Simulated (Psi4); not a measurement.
**r2SCAN/def2-SVPD (core potential) run of SnH2Cl2 (SMILES [Cl][SnH2][Cl])**

What is the energy change on altering one bond length of SnH2Cl2 at r2SCAN/def2-SVPD (core potential)? 

The results are computed with Psi4 1.11.

1 further run of the same task is left out (set aside as unsound or not needed).

**1. Starting point**

SnH2Cl2 has 5 atoms, charge 0, and is taken as a singlet. As SMILES, `[Cl][SnH2][Cl]`. The shape is that of a PBE0-D4/def2-TZVP optimisation.

Bond lengths: Cl1–Sn2 2.316 Å, Sn2–Cl3 2.316 Å, Sn2–H4 1.695 Å, Sn2–H5 1.695 Å. Angles: Cl1–Sn2–Cl3 106.5°, Cl1–Sn2–H4 107.8°, Cl1–Sn2–H5 107.8°, Cl3–Sn2–H4 107.8°, Cl3–Sn2–H5 107.8°, H4–Sn2–H5 118.6°.

**2. The energy at r2SCAN/def2-SVPD (core potential)**

cl2h2sn.py reads:

```python
import psi4

psi4.set_memory(2200000000)
psi4.set_num_threads(1)
psi4.core.set_output_file('psi4.out', False)

m = psi4.geometry("""
Cl    -3.39262531    -0.61642866     2.27995457
Sn     0.36358331    -0.19445282     0.07294343
Cl    -0.47318742     2.44814019    -3.31439065
H      1.13799307    -3.07326160    -1.10000958
H      2.45853369     1.29691904     1.98307860
units au
symmetry c1
no_reorient
no_com
""")

psi4.set_options({
    'basis': 'def2-SVPD',
    'puream': True,
    'e_convergence': 1e-09,
    'd_convergence': 1e-08,
    'scf_type': 'pk',
    'dft_radial_points': 99,
    'dft_spherical_points': 590,
})

e = psi4.energy("r2scan", molecule=m)
print(f'total energy {e:.8f} hartree = {e * 27.211386:.5f} eV')
for k, v in sorted(psi4.core.scalar_variables().items()):
    print(f'{k:45s} {v:18.10f}')
```

Command:

```
python cl2h2sn.py
```

psi4.out:

```text
[...]
    !!!  WARNING: ECP capability is in beta. Please check occupations closely.  !!!
[...]
  Running in c1 symmetry.
[...]
  Nuclear repulsion =  237.041522330201360
[...]
  Multiplicity = 1
[...]
  Nalpha       = 29
  Nbeta        = 29
[...]
    Number of basis functions: 102
[...]
   @RKS iter   1: -1135.44755132536875   -7.01013e-01   6.42176e-03 DIIS/ADIIS
[...]
   @RKS iter  11: -1135.71371298733948   -3.18323e-12   6.19528e-09 DIIS
[...]
    Orbital Energies [Eh]
    ---------------------
    Doubly Occupied:
       1A   -101.179298     2A   -101.179279     3A     -9.376809
       4A     -9.376802     5A     -7.125731     6A     -7.125722
       7A     -7.118918     8A     -7.118911     9A     -7.118599
      10A     -7.118595    11A     -5.107400    12A     -3.449370
      13A     -3.447148    14A     -3.442611    15A     -1.040817
      16A     -1.037478    17A     -1.032799    18A     -1.030792
      19A     -1.030416    20A     -0.786114    21A     -0.768602
      22A     -0.513813    23A     -0.367622    24A     -0.367194
      25A     -0.363499    26A     -0.308881    27A     -0.305741
      28A     -0.300541    29A     -0.294587
[...]
  @RKS Final Energy: -1135.71371298733948
   => Energetics <=
    Nuclear Repulsion Energy =            237.0415223302013601
    One-Electron Energy =               -2120.2441215246117281
    Two-Electron Energy =                 822.8204751261416732
    DFT Exchange-Correlation Energy =     -75.3315889190706969
    Empirical Dispersion Energy =           0.0000000000000000
    VV10 Nonlocal Energy =                  0.0000000000000000
    Total Energy =                      -1135.7137129873394770
[...]
 Multipole Moments:
 ------------------------------------------------------------------------------------
     Multipole            Electronic (a.u.)      Nuclear  (a.u.)        Total (a.u.)
 ------------------------------------------------------------------------------------
 L = 1.  Multiply by 2.5417464519 to convert [e a0] to [Debye]
 Dipole X            :         55.0487037          -54.1234568            0.9252469
 Dipole Y            :        -25.5320690           25.0847914           -0.4472776
 Dipole Z            :         15.3353785          -15.0975889            0.2377896
 Magnitude           :                                                    1.0548379
[...]
```

Standard output:

```text
total energy -1135.71371299 hartree = -30904.34423 eV
CURRENT ENERGY                                  -1135.7137129873
CURRENT REFERENCE ENERGY                        -1135.7137129873
DD SOLVATION ENERGY                                 0.0000000000
DFT FUNCTIONAL TOTAL ENERGY                     -1135.7137129873
DFT TOTAL ENERGY                                -1135.7137129873
DFT VV10 ENERGY                                     0.0000000000
DFT XC ENERGY                                     -75.3315889191
GRID ELECTRONS ALPHA                               28.9999998533
GRID ELECTRONS BETA                                28.9999998533
GRID ELECTRONS TOTAL                               57.9999997066
NUCLEAR REPULSION ENERGY                          237.0415223302
ONE-ELECTRON ENERGY                             -2120.2441215246
PCM POLARIZATION ENERGY                             0.0000000000
PE ENERGY                                           0.0000000000
SCF ITERATION ENERGY                            -1135.7137129873
SCF ITERATIONS                                     11.0000000000
SCF TOTAL ENERGY                                -1135.7137129873
TWO-ELECTRON ENERGY                               822.8204751261
XC GRID RADIAL POINTS                              99.0000000000
XC GRID SPHERICAL POINTS                          590.0000000000
XC GRID TOTAL POINTS                           279801.0000000000
```

Wall time 21 s (1 thread of Intel Xeon 6975P-C (Granite Rapids), shared host); peak memory 0.99 GiB.

**3. The distorted shape, same level**

cl2h2sn.py reads:

```python
import psi4

psi4.set_memory(2200000000)
psi4.set_num_threads(1)
psi4.set_output_file('psi4.out', False)

molecule = psi4.geometry("""
0 1
Cl
Sn 1 2.316205
Cl 2 3.011 1 106.52121
H 2 1.695273 1 107.78401 3 -115.4474
H 2 1.695154 4 118.59378 1 122.69515
symmetry c1
""")

psi4.set_options({
    'puream': True,
    'e_convergence': 1e-09,
    'd_convergence': 1e-08,
    'scf_type': 'pk',
    'dft_radial_points': 99,
    'dft_spherical_points': 590,
})

energy_value = psi4.energy("r2scan/def2-SVPD", molecule=molecule)
print('E =', round(energy_value, 9))
```

Command:

```
python cl2h2sn.py
```

psi4.out:

```text
[...]
    !!!  WARNING: ECP capability is in beta. Please check occupations closely.  !!!
[...]
  Running in c1 symmetry.
[...]
  Nuclear repulsion =  210.901307326141961
[...]
  Multiplicity = 1
[...]
  Nalpha       = 29
  Nbeta        = 29
[...]
    Number of basis functions: 102
[...]
   @RKS iter   1: -1135.41330846922369   -9.71060e-01   6.01431e-03 DIIS/ADIIS
[...]
   @RKS iter  12: -1135.66653207774743   -2.72848e-12   3.68153e-09 DIIS
[...]
    Orbital Energies [Eh]
    ---------------------
    Doubly Occupied:
       1A   -101.203857     2A   -101.143419     3A     -9.401025
       4A     -9.337202     5A     -7.150111     6A     -7.143361
       7A     -7.142512     8A     -7.087292     9A     -7.079154
      10A     -7.079051    11A     -5.133893    12A     -3.475976
      13A     -3.473270    14A     -3.468376    15A     -1.063882
      16A     -1.059958    17A     -1.057994    18A     -1.055273
      19A     -1.055224    20A     -0.799444    21A     -0.712441
      22A     -0.531714    23A     -0.382502    24A     -0.381785
      25A     -0.338488    26A     -0.319903    27A     -0.297372
      28A     -0.257609    29A     -0.257241
[...]
  @RKS Final Energy: -1135.66653207774743
   => Energetics <=
    Nuclear Repulsion Energy =            210.9013073261419606
    One-Electron Energy =               -2067.8303633877435459
    Two-Electron Energy =                 796.4834833237210887
    DFT Exchange-Correlation Energy =     -75.2209593398669938
    Empirical Dispersion Energy =           0.0000000000000000
    VV10 Nonlocal Energy =                  0.0000000000000000
    Total Energy =                      -1135.6665320777474335
[...]
 Multipole Moments:
 ------------------------------------------------------------------------------------
     Multipole            Electronic (a.u.)      Nuclear  (a.u.)        Total (a.u.)
 ------------------------------------------------------------------------------------
 L = 1.  Multiply by 2.5417464519 to convert [e a0] to [Debye]
 Dipole X            :          0.0002077           -0.0001628            0.0000449
 Dipole Y            :         35.2394904          -33.2452563            1.9942341
 Dipole Z            :         16.5383225          -16.3752282            0.1630943
 Magnitude           :                                                    2.0008922
[...]
```

Standard output:

```text
E = -1135.666532078
```

Run time: 21 s. Hardware: 1 thread of Intel Xeon 6975P-C (Granite Rapids), shared host; peak memory 0.96 GiB.

**4. Outcome**

At r2SCAN/def2-SVPD (core potential):

```
                                                           quantity           value
                                          first shape: total energy  -1135.71371 Eh
                                         first shape: dipole moment          2.68 D
                                           first shape: HOMO energy        -8.02 eV
                                           first shape: LUMO energy        -2.20 eV
                                         first shape: HOMO–LUMO gap         5.82 eV
                                      distorted shape: total energy  -1135.66653 Eh
                                     distorted shape: dipole moment          5.09 D
                                       distorted shape: HOMO energy        -7.00 eV
                                       distorted shape: LUMO energy        -4.43 eV
                                     distorted shape: HOMO–LUMO gap         2.57 eV
energy change with the Sn2–Cl3 bond stretched from 2.316 to 3.011 Å        1.284 eV
```

What this shows: With the Sn2–Cl3 bond stretched from 2.316 to 3.011 Å the energy rises by 1.28 eV (30 kcal/mol). The first shape isn't relaxed at this level, so the change isn't measured from a minimum.
